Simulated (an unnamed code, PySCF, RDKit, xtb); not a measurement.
# Solving ZnSi2NH7, step by step, part 2 of 2

Given the formula ZnSi2NH7 and nothing else, which arrangement of the atoms is the most stable in the gas at 600 K, and what are its properties?

xtb, the unnamed code and PySCF; isolated molecules.

## (11) c476a at MP2/def2-TZVPP

Input file input.yaml:

```yaml
crystal:
  periodic: [false, false, false]
  atoms:
    - {symbol: N, position_ang: [-1.225040, 1.032248, 0.536310]}
    - {symbol: Si, position_ang: [-2.634621, 1.547443, 1.409679]}
    - {symbol: Si, position_ang: [0.095553, 0.174658, 1.268233]}
    - {symbol: Zn, position_ang: [-1.126273, 1.411155, -1.240501]}
    - {symbol: H, position_ang: [-2.312975, 2.498023, 2.513635]}
    - {symbol: H, position_ang: [-3.385861, 0.408887, 2.013909]}
    - {symbol: H, position_ang: [-3.551135, 2.245537, 0.459935]}
    - {symbol: H, position_ang: [1.122326, -0.098075, 0.219079]}
    - {symbol: H, position_ang: [0.753630, 0.952024, 2.358373]}
    - {symbol: H, position_ang: [-0.319774, -1.134803, 1.850110]}
    - {symbol: H, position_ang: [-1.043652, 1.727448, -2.724515]}
basis:
  gaussian: {orbitals: def2-TZVPP}
correlation: {method: mp2, frozen_orbitals: {Si: 5, Zn: 5, H: 0, "N": 1}}
```

Started as:

```bash
$ dft run input.yaml --threads 2 --pin off --max-ram 4350MiB --events-out events.jsonl --progress --plain --runs-dir runs
```

Output (excerpt; [...] marks lines left out):

```text
Warning: RAYON_NUM_THREADS=2 ignored (pool sized by the plan → 2); use --threads N
Functional definition: HF
  name "HF"
[...]
1653 factors; integrals over basis functions are off by at most 1.1e-3 eV
[...]
mean field -65695.92573750 eV, -2414.2807405554 hartree, gradient 1.7e-6 eV, S^2 0.000000; 0 other end points of the search recorded, 0 dependent functions left out
16 core orbitals not correlated, not the lowest: weight in the atoms' cores, before any rotation towards them, 1.000 or more for the frozen orbitals, at most 0.000 for the correlated occupied ones
reference -65695.92573750 eV, -2414.2807405554 hartree; 20, 20 occupied and 241, 241 virtual orbitals, 1653 factors
second order -35.76276379 eV of doubles, -0.00000000 eV of singles
Total energy: -65731.68850130 eV, -2415.5949978839 hartree
```

Run time: 9 s. Hardware: 2 threads of Arm Neoverse V2, shared host; peak memory 0.77 GiB.

## (12) c006b at CCSD(T)/def2-SVP

Input file input.yaml:

```yaml
crystal:
  periodic: [false, false, false]
  atoms:
    - {symbol: N, position_ang: [2.138702, -0.002468, 1.860003]}
    - {symbol: Si, position_ang: [2.898737, -0.575235, 3.303756]}
    - {symbol: Si, position_ang: [-1.732787, -0.923671, 0.720811]}
    - {symbol: Zn, position_ang: [0.443599, -0.380350, 1.325643]}
    - {symbol: H, position_ang: [4.118591, -1.404054, 3.059865]}
    - {symbol: H, position_ang: [1.900687, -1.429663, 4.010213]}
    - {symbol: H, position_ang: [3.316030, 0.510751, 4.242359]}
    - {symbol: H, position_ang: [2.702080, 0.600171, 1.266060]}
    - {symbol: H, position_ang: [-1.818528, -1.459372, -0.669683]}
    - {symbol: H, position_ang: [-2.298268, -1.972669, 1.619697]}
    - {symbol: H, position_ang: [-2.656173, 0.246561, 0.791414]}
basis:
  gaussian: {orbitals: def2-SVP}
magnetization: {spin_polarized: false, initial_magnetization: 0}
correlation: {method: ccsd_t, frozen_orbitals: {Si: 5, Zn: 5, H: 0, "N": 1}}
```

Started as:

```bash
$ dft run input.yaml --threads 2 --pin off --max-ram 4350MiB --events-out events.jsonl --progress --plain --runs-dir runs
```

Output (excerpt; [...] marks lines left out):

```text
Warning: RAYON_NUM_THREADS=2 ignored (pool sized by the plan → 2); use --threads N
[... 2 set-up lines as earlier in the session ...]
[...]
1132 factors; integrals over basis functions are off by at most 1.2e-3 eV
[...]
mean field -65681.35290146 eV, -2413.7451987086 hartree, gradient 1.1e-6 eV, S^2 0.000000; 0 other end points of the search recorded, 0 dependent functions left out
16 core orbitals not correlated, not the lowest: weight in the atoms' cores, before any rotation towards them, 1.000 or more for the frozen orbitals, at most 0.000 for the correlated occupied ones
reference -65681.35290146 eV, -2413.7451987086 hartree; 20, 20 occupied and 80, 80 virtual orbitals, 1132 factors
second order -20.45857610 eV of doubles, -0.00000000 eV of singles
cycle   1  -20.28111187 eV  change    1.8e-1 eV  update   1.3e-1
[...]
cycle   9  -21.17662602 eV  change   -2.7e-5 eV  update   3.6e-5
perturbative correction -0.60192413 eV, -0.0221203039 hartree
Total energy: -65703.13145161 eV, -2414.5455456647 hartree
```

Wall time 18 s (2 threads of Arm Neoverse V2, shared host).

## (13) Putting it together

Energies in kcal/mol from c476a; G adds the thermal terms to the CCSD(T)/def2-SVP + MP2/def2-TZVPP - MP2/def2-SVP energy. The columns left of the relaxed level are at the tight-binding geometries.

```csv
label,SMILES,spin,GFN2-xTB,HF/STO-3G,r2SCAN-D4/def2-SVP,B3LYP/6-31G*,HF/def2-SVP,MP2/def2-SVP,CCSD(T)/def2-SVP + MP2/def2-TZVPP - MP2/def2-SVP,G,share at equilibrium,T1
c476a,[SiH3][N]([SiH3])[ZnH],singlet,0.0,0.0,0.0,0.0,0.0,0.0,0.0,0.0,100.0 %,0.013
c135a,[SiH3]N[SiH2][ZnH],singlet,1.3,26.6,11.2,15.7,11.9,12.9,10.8,9.8,< 0.1 %,0.012
c006b,[SiH3][NH][Zn][SiH3],singlet,20.5,1.7,8.5,5.1,9.7,8.9,9.4,10.3,< 0.1 %,0.013
```

Lowest found: c476a, `[SiH3][N]([SiH3])[ZnH]`, a singlet of point group C2v. Bond lengths: N1–Si2 1.736 Å, N1–Si3 1.736 Å, N1–Zn4 1.819 Å, Si2–H5 1.492 Å, Si2–H6 1.492 Å, Si2–H7 1.493 Å, Si3–H8 1.493 Å, Si3–H9 1.492 Å, Si3–H10 1.492 Å, Zn4–H11 1.520 Å. Some angles: Si2–N1–Si3 123.5°, Si2–N1–Zn4 118.3°, Si3–N1–Zn4 118.2°, N1–Si2–H5 112.7°, N1–Si2–H6 112.7°, N1–Si2–H7 108.5°, N1–Si3–H8 108.5°, N1–Si3–H9 112.7°, N1–Si3–H10 112.7°, N1–Zn4–H11 180.0°.

```xyz
11

N    -1.2250    1.0322    0.5363
Si   -2.6346    1.5474    1.4097
Si    0.0956    0.1747    1.2682
Zn   -1.1263    1.4112   -1.2405
H    -2.3130    2.4980    2.5136
H    -3.3859    0.4089    2.0139
H    -3.5511    2.2455    0.4599
H     1.1223   -0.0981    0.2191
H     0.7536    0.9520    2.3584
H    -0.3198   -1.1348    1.8501
H    -1.0437    1.7274   -2.7245
```

## (14) Density, orbitals and dipole (PBE0/def2-TZVPD)

Input file input.yaml:

```yaml
crystal:
  periodic: [false, false, false]
  atoms:
    - {symbol: N, position_ang: [-1.225040, 1.032248, 0.536310]}
    - {symbol: Si, position_ang: [-2.634621, 1.547443, 1.409679]}
    - {symbol: Si, position_ang: [0.095553, 0.174658, 1.268233]}
    - {symbol: Zn, position_ang: [-1.126273, 1.411155, -1.240501]}
    - {symbol: H, position_ang: [-2.312975, 2.498023, 2.513635]}
    - {symbol: H, position_ang: [-3.385861, 0.408887, 2.013909]}
    - {symbol: H, position_ang: [-3.551135, 2.245537, 0.459935]}
    - {symbol: H, position_ang: [1.122326, -0.098075, 0.219079]}
    - {symbol: H, position_ang: [0.753630, 0.952024, 2.358373]}
    - {symbol: H, position_ang: [-0.319774, -1.134803, 1.850110]}
    - {symbol: H, position_ang: [-1.043652, 1.727448, -2.724515]}
basis:
  gaussian: {orbitals: def2-TZVPD}
hamiltonian: {xc: {name: PBE0}}
output: {forces: true, orbitals: {seedname: orbitals}}
```

Started as:

```bash
$ dft run input.yaml --threads 2 --pin off --max-ram 4350MiB --events-out events.jsonl --progress --plain --runs-dir runs
```

Output (excerpt; [...] marks lines left out):

```text
Warning: RAYON_NUM_THREADS=2 ignored (pool sized by the plan → 2); use --threads N
Functional definition: PBE0
  name "PBE0"
[...]
1665 factors; their error is unknown
[...]
mean field -65765.91848821 eV, -2416.8529267009 hartree, gradient 3.4e-5 eV, S^2 0.000000; 0 other end points of the search recorded, 0 dependent functions left out
[...]
reference -65765.91853121 eV, -2416.8529282814 hartree; 36, 36 occupied and 201, 201 virtual orbitals, 1665 factors
[...]
Atom 6 at    -3.551135     2.245537     0.459935 Å, force     0.025818    -0.010133    -0.013080 eV/Å
Atom 7 at     1.122326    -0.098075     0.219079 Å, force    -0.024494     0.015124    -0.010405 eV/Å
Atom 8 at     0.753630     0.952024     2.358373 Å, force    -0.039076     0.009992    -0.021706 eV/Å
Atom 9 at    -0.319774    -1.134803     1.850110 Å, force    -0.027094     0.033349    -0.015896 eV/Å
Atom 10 at    -1.043652     1.727448    -2.724515 Å, force    -0.000600    -0.001801     0.008959 eV/Å
Dipole moment:     0.009189     0.035416    -0.165930 e Å
```

Wall time 13 s (2 threads of Arm Neoverse V2, shared host); peak memory 0.82 GiB.

## (15) Frequencies after a tight-binding relaxation (GFN2-xTB)

Input file start.xyz:

```xyz
11
c476a
N     -1.225040     1.032248     0.536310
Si    -2.634621     1.547443     1.409679
Si     0.095553     0.174658     1.268233
Zn    -1.126273     1.411155    -1.240501
H     -2.312975     2.498023     2.513635
H     -3.385861     0.408887     2.013909
H     -3.551135     2.245537     0.459935
H      1.122326    -0.098075     0.219079
H      0.753630     0.952024     2.358373
H     -0.319774    -1.134803     1.850110
H     -1.043652     1.727448    -2.724515
```

Started as:

```bash
$ xtb start.xyz --gfn 2 --ohess tight
```

Output (excerpt; [...] marks lines left out):

```text
[...]
         ::                     SUMMARY                     ::
         :::::::::::::::::::::::::::::::::::::::::::::::::::::
         :: total energy             -10.534881143915 Eh    ::
         :: gradient norm              0.000120139150 Eh/a0 ::
         :: HOMO-LUMO gap              3.746584510746 eV    ::
         ::.................................................::
         :: SCC energy               -10.625796580252 Eh    ::
         :: -> isotropic ES            0.079275389321 Eh    ::
         :: -> anisotropic ES          0.008297349020 Eh    ::
         :: -> anisotropic XC          0.004626560113 Eh    ::
         :: -> dispersion             -0.008798905896 Eh    ::
         :: repulsion energy           0.090915436337 Eh    ::
         :: add. restraining           0.000000000000 Eh    ::
         :: total charge               0.000000000000 e     ::
         :::::::::::::::::::::::::::::::::::::::::::::::::::::
[...]
          | TOTAL ENERGY              -10.534881143938 Eh   |
          | TOTAL ENTHALPY            -10.468063709145 Eh   |
          | TOTAL FREE ENERGY         -10.512118901202 Eh   |
          | GRADIENT NORM               0.000120122738 Eh/α |
[...]
```

## (16) Electronic excitations (TD-B3LYP/def2-SVPD)

An in-house driver calls PySCF's response routines at TD-B3LYP/def2-SVPD; it has no typed input.

Output:

```text
coarse grid: 42688 points
cycle   1  E = -2416.8919071179  dE = -3.111e-01  |g| = 7.989e-01  |ddm| = 4.012e+00
cycle   2  E = -2416.5819537365  dE =  3.100e-01  |g| = 1.448e+00  |ddm| = 2.548e+00
cycle   3  E = -2416.9908254010  dE = -4.089e-01  |g| = 1.998e-01  |ddm| = 1.784e+00
cycle   4  E = -2416.9995936261  dE = -8.768e-03  |g| = 7.390e-02  |ddm| = 3.196e-01
cycle   5  E = -2417.0003387499  dE = -7.451e-04  |g| = 1.167e-02  |ddm| = 7.412e-02
cycle   6  E = -2417.0003822946  dE = -4.354e-05  |g| = 1.459e-03  |ddm| = 2.113e-02
cycle   7  E = -2417.0003830309  dE = -7.363e-07  |g| = 3.507e-04  |ddm| = 3.058e-03
final grid: 85488 points
cycle   8  E = -2417.0003691302  dE = -6.055e-08  |g| = 3.237e-04  |ddm| = 3.964e-03
cycle   9  E = -2417.0003691186  dE =  1.160e-08  |g| = 4.526e-04  |ddm| = 1.103e-03
cycle  10  E = -2417.0003691563  dE = -3.773e-08  |g| = 8.942e-05  |ddm| = 5.882e-04
cycle  11  E = -2417.0003691579  dE = -1.563e-09  |g| = 1.663e-05  |ddm| = 1.128e-04
cycle  12  E = -2417.0003691579  dE = -7.094e-11  |g| = 4.930e-06  |ddm| = 2.243e-05
converged SCF energy = -2417.0003691579

Static polarisability (au): isotropic 86.864, principal 72.388 90.004 98.201

Singlet excitations
state   eV       nm        f      main configurations
  1   5.3511    231.7   0.01052   H->L 0.99
  2   5.4318    228.3   0.00000   H->L+1 0.99
  3   5.7635    215.1   0.04524   H->L+2 0.97
  4   6.6557    186.3   0.00125   H->L+4 0.56, H->L+3 0.42
  5   6.7410    183.9   0.00329   H-1->L+1 0.97
  6   6.7891    182.6   0.05068   H-1->L 0.88
  7   6.7927    182.5   0.00022   H-1->L+2 0.77, H->L+3 0.15
  8   6.8521    180.9   0.03526   H->L+3 0.40, H->L+4 0.36, H-1->L+2 0.22

Triplet excitations (Tamm-Dancoff, eV): 5.0471 5.2709 5.3633
```

The roots found:

```csv
excited state,energy (eV),strength
1,5.351,0.0105
2,5.432,0.0000
3,5.763,0.0452
4,6.656,0.0013
5,6.741,0.0033
6,6.789,0.0507
7,6.793,0.0002
8,6.852,0.0353
```

## (17) NMR shieldings (GIAO PBE0/pcSseg-1)

An in-house driver calls PySCF's response routines at GIAO PBE0/pcSseg-1; it has no typed input.

Output:

```text
coarse grid: 42688 points
cycle   1  E = -2416.4666655768  dE = -3.563e-01  |g| = 1.090e+00  |ddm| = 3.118e+00
cycle   2  E = -2416.1889113164  dE =  2.778e-01  |g| = 1.995e+00  |ddm| = 1.513e+00
cycle   3  E = -2416.5827884812  dE = -3.939e-01  |g| = 6.091e-02  |ddm| = 1.030e+00
cycle   4  E = -2416.5826637059  dE =  1.248e-04  |g| = 7.726e-02  |ddm| = 1.379e-01
cycle   5  E = -2416.5837280095  dE = -1.064e-03  |g| = 1.219e-02  |ddm| = 6.479e-02
cycle   6  E = -2416.5837550851  dE = -2.708e-05  |g| = 1.383e-03  |ddm| = 9.752e-03
cycle   7  E = -2416.5837554221  dE = -3.370e-07  |g| = 6.923e-04  |ddm| = 2.376e-03
final grid: 85488 points
cycle   8  E = -2416.5837646861  dE =  6.470e-08  |g| = 1.368e-03  |ddm| = 1.511e-03
cycle   9  E = -2416.5837643108  dE =  3.752e-07  |g| = 2.759e-03  |ddm| = 1.594e-03
cycle  10  E = -2416.5837648387  dE = -5.278e-07  |g| = 9.734e-05  |ddm| = 8.912e-04
cycle  11  E = -2416.5837648409  dE = -2.267e-09  |g| = 1.552e-05  |ddm| = 1.131e-04
cycle  12  E = -2416.5837648410  dE = -3.274e-11  |g| = 4.756e-06  |ddm| = 1.454e-05
converged SCF energy = -2416.5837648410

GIAO shielding tensors (ppm)
atom      isotropic    diamagn.    paramagn.     s11        s22        s33       span
  0 N      264.581     326.504     -61.923    203.564    285.093    305.085    101.521
  1 Si     407.912     877.380    -469.468    352.803    386.174    484.759    131.955
  2 Si     407.918     879.606    -471.688    352.794    386.204    484.757    131.963
  3 Zn    1691.421    2522.439    -831.018   1259.462   1335.511   2479.289   1219.826
  4 H       26.463      26.771      -0.308     22.916     24.264     32.209      9.293
  5 H       26.462      27.178      -0.716     22.917     24.264     32.206      9.289
  6 H       26.588      27.148      -0.559     22.233     25.430     32.102      9.868
  7 H       26.588      30.535      -3.947     22.233     25.430     32.102      9.868
  8 H       26.463      29.131      -2.669     22.917     24.263     32.208      9.291
  9 H       26.462      29.541      -3.078     22.915     24.264     32.208      9.293
 10 H       27.558      28.325      -0.766     20.451     20.487     41.737     21.287
```

Isotropic shieldings, averaged over atoms that the bond graph makes equivalent (absolute, not shifts):

```csv
atoms,shielding (ppm)
N1,264.6
"Si2, Si3",407.9
Zn4,1691.4
"H5, H6, H7, H8, H9, H10",26.50
H11,27.56
```

## (18) The cation at the same geometry (PBE0/def2-TZVPD)

input.yaml: that of step 14 with these lines changed.

```diff
@@ -16,3 +16,4 @@
   gaussian: {orbitals: def2-TZVPD}
+total_charge: 1
+magnetization: {spin_polarized: true, initial_magnetization: 1}
 hamiltonian: {xc: {name: PBE0}}
-output: {forces: true, orbitals: {seedname: orbitals}}
```

Started as:

```bash
$ dft run input.yaml --threads 2 --pin off --max-ram 4350MiB --events-out events.jsonl --progress --plain --runs-dir runs
```

Output (excerpt; [...] marks lines left out):

```text
Warning: RAYON_NUM_THREADS=2 ignored (pool sized by the plan → 2); use --threads N
[... 2 set-up lines as earlier in the session ...]
[...]
1665 factors; their error is unknown
[...]
mean field -65756.71958462 eV, -2416.5148732294 hartree, gradient 1.4e-5 eV, S^2 0.758460; 2 other end points of the search recorded, 0 dependent functions left out
reference -65756.71962601 eV, -2416.5148747503 hartree; 36, 35 occupied and 201, 202 virtual orbitals, 1665 factors
Total energy: -65756.71962601 eV, -2416.5148747503 hartree
```

It took 21 s on 2 threads of Arm Neoverse V2, shared host; peak memory 1 GiB.

Difference from the parent: 9.20 eV.

## (19) The anion at the same geometry (PBE0/def2-TZVPD)

input.yaml: that of step 18 with these lines changed.

```diff
@@ -1 +1,3 @@
+basis:
+  gaussian: {orbitals: def2-TZVPD}
 crystal:
@@ -14,6 +16,5 @@
     - {symbol: H, position_ang: [-1.043652, 1.727448, -2.724515]}
-basis:
-  gaussian: {orbitals: def2-TZVPD}
-total_charge: 1
+total_charge: -1
 magnetization: {spin_polarized: true, initial_magnetization: 1}
 hamiltonian: {xc: {name: PBE0}}
+scf: {lower_state_search: "off"}
```

Started as:

```bash
$ dft run input.yaml --threads 2 --pin off --max-ram 4350MiB --events-out events.jsonl --progress --plain --runs-dir runs
```

Output (excerpt; [...] marks lines left out):

```text
Warning: RAYON_NUM_THREADS=2 ignored (pool sized by the plan → 2); use --threads N
[... 2 set-up lines as earlier in the session ...]
[...]
1665 factors; their error is unknown
[...]
mean field -65765.51181643 eV, -2416.8379817888 hartree, gradient 2.8e-6 eV, S^2 0.750865; 0 other end points of the search recorded, 0 dependent functions left out
reference -65765.51187362 eV, -2416.8379838905 hartree; 37, 36 occupied and 200, 201 virtual orbitals, 1665 factors
Total energy: -65765.51187362 eV, -2416.8379838905 hartree
Checks for a lower state left out: stability, starts, cluster_reference, orbital_swaps, neighbouring_geometries, increment
```

It took 54 s on 2 threads of Arm Neoverse V2, shared host; peak memory 1.5 GiB.

Parent less the species with the added electron: -0.41 eV. The extra electron isn't bound at this geometry, so the number measures the basis, not the molecule.

## (20) The triplet at the same geometry (PBE0/def2-TZVPD)

Input file input.yaml:

```yaml
crystal:
  periodic: [false, false, false]
  atoms:
    - symbol: "N"
      position_ang: [-1.225040, 1.032248, 0.536310]
    - symbol: Si
      position_ang: [-2.634621, 1.547443, 1.409679]
    - symbol: Si
      position_ang: [0.095553, 0.174658, 1.268233]
    - symbol: Zn
      position_ang: [-1.126273, 1.411155, -1.240501]
    - symbol: H
      position_ang: [-2.312975, 2.498023, 2.513635]
    - symbol: H
      position_ang: [-3.385861, 0.408887, 2.013909]
    - symbol: H
      position_ang: [-3.551135, 2.245537, 0.459935]
    - symbol: H
      position_ang: [1.122326, -0.098075, 0.219079]
    - symbol: H
      position_ang: [0.753630, 0.952024, 2.358373]
    - symbol: H
      position_ang: [-0.319774, -1.134803, 1.850110]
    - symbol: H
      position_ang: [-1.043652, 1.727448, -2.724515]
basis:
  gaussian:
    orbitals: def2-TZVPD
total_charge: 0
hamiltonian:
  xc: pbe0
magnetization:
  spin_polarized: true
  initial_magnetization: 2
```

Started as:

```bash
$ dft run input.yaml --threads 2 --pin off --max-ram 4350MiB --events-out events.jsonl --progress --plain --runs-dir runs
```

Output (excerpt; [...] marks lines left out):

```text
Warning: RAYON_NUM_THREADS=2 ignored (pool sized by the plan → 2); use --threads N
[... 2 set-up lines as earlier in the session ...]
[...]
1665 factors; their error is unknown
[...]
mean field -65760.86071777 eV, -2416.6670570658 hartree, gradient 7.7e-6 eV, S^2 2.007672; 8 other end points of the search recorded, 0 dependent functions left out
reference -65760.86077481 eV, -2416.6670591618 hartree; 37, 35 occupied and 200, 202 virtual orbitals, 1665 factors
Total energy: -65760.86077481 eV, -2416.6670591618 hartree
```

Wall time 66 s (2 threads of Arm Neoverse V2, shared host); peak memory 1.5 GiB.

It lies 5.06 eV above the singlet.

## (21) What came out

The summary covers parts 1 to 2.

```
                                               quantity                                                                                 value
                                 lowest structure found                                                  [SiH3][N]([SiH3])[ZnH], singlet, C2v
                                          next finalist                                 [SiH3]N[SiH2][ZnH], singlet, 9.8 kcal/mol higher in G
              share at equilibrium, among the finalists                                                                               100.0 %
                                                 funnel  110 starts, 83 minima at GFN2-xTB, 20 screening runs, 2 rescued, 6 relaxed, 3 ranked
harmonic wavenumbers, lowest and highest (B3LYP/6-31G*)                                                                      70 and 2230 cm⁻¹
                    rotational constants, same geometry                                                         0.1035, 0.06774, 0.04213 cm⁻¹
                        dipole moment (PBE0/def2-TZVPD)                                                                                0.82 D
                          HOMO energy (PBE0/def2-TZVPD)                                                                              -7.46 eV
                          LUMO energy (PBE0/def2-TZVPD)                                                                              -0.66 eV
                        HOMO–LUMO gap (PBE0/def2-TZVPD)                                                                               6.81 eV
                 lowest excitation (TD-B3LYP/def2-SVPD)                                                                   5.35 eV (f = 0.011)
    lowest triplet excitation, same level, Tamm-Dancoff                                                                               5.05 eV
                             vertical ionisation energy                                                                               9.20 eV
                             vertical electron affinity                                    -0.41 eV (unbound: the value depends on the basis)
                          vertical triplet less singlet                                                                              +5.06 eV
```

The search ends on `[SiH3][N]([SiH3])[ZnH]`. Among the finalists first place is clear (9.8 kcal/mol); structures outside the list aren't covered. GFN2-xTB, HF/STO-3G, r2SCAN-D4/def2-SVP, B3LYP/6-31G*, HF/def2-SVP and MP2/def2-SVP already put its bonding pattern lowest among the structures in one piece. 14 minima inside the window were never screened. The search is not exhaustive (a finite list of starts, one conformer a finalist), so a lower isomer can't be ruled out. Patterns outside the rules of the enumeration were met only by chance.
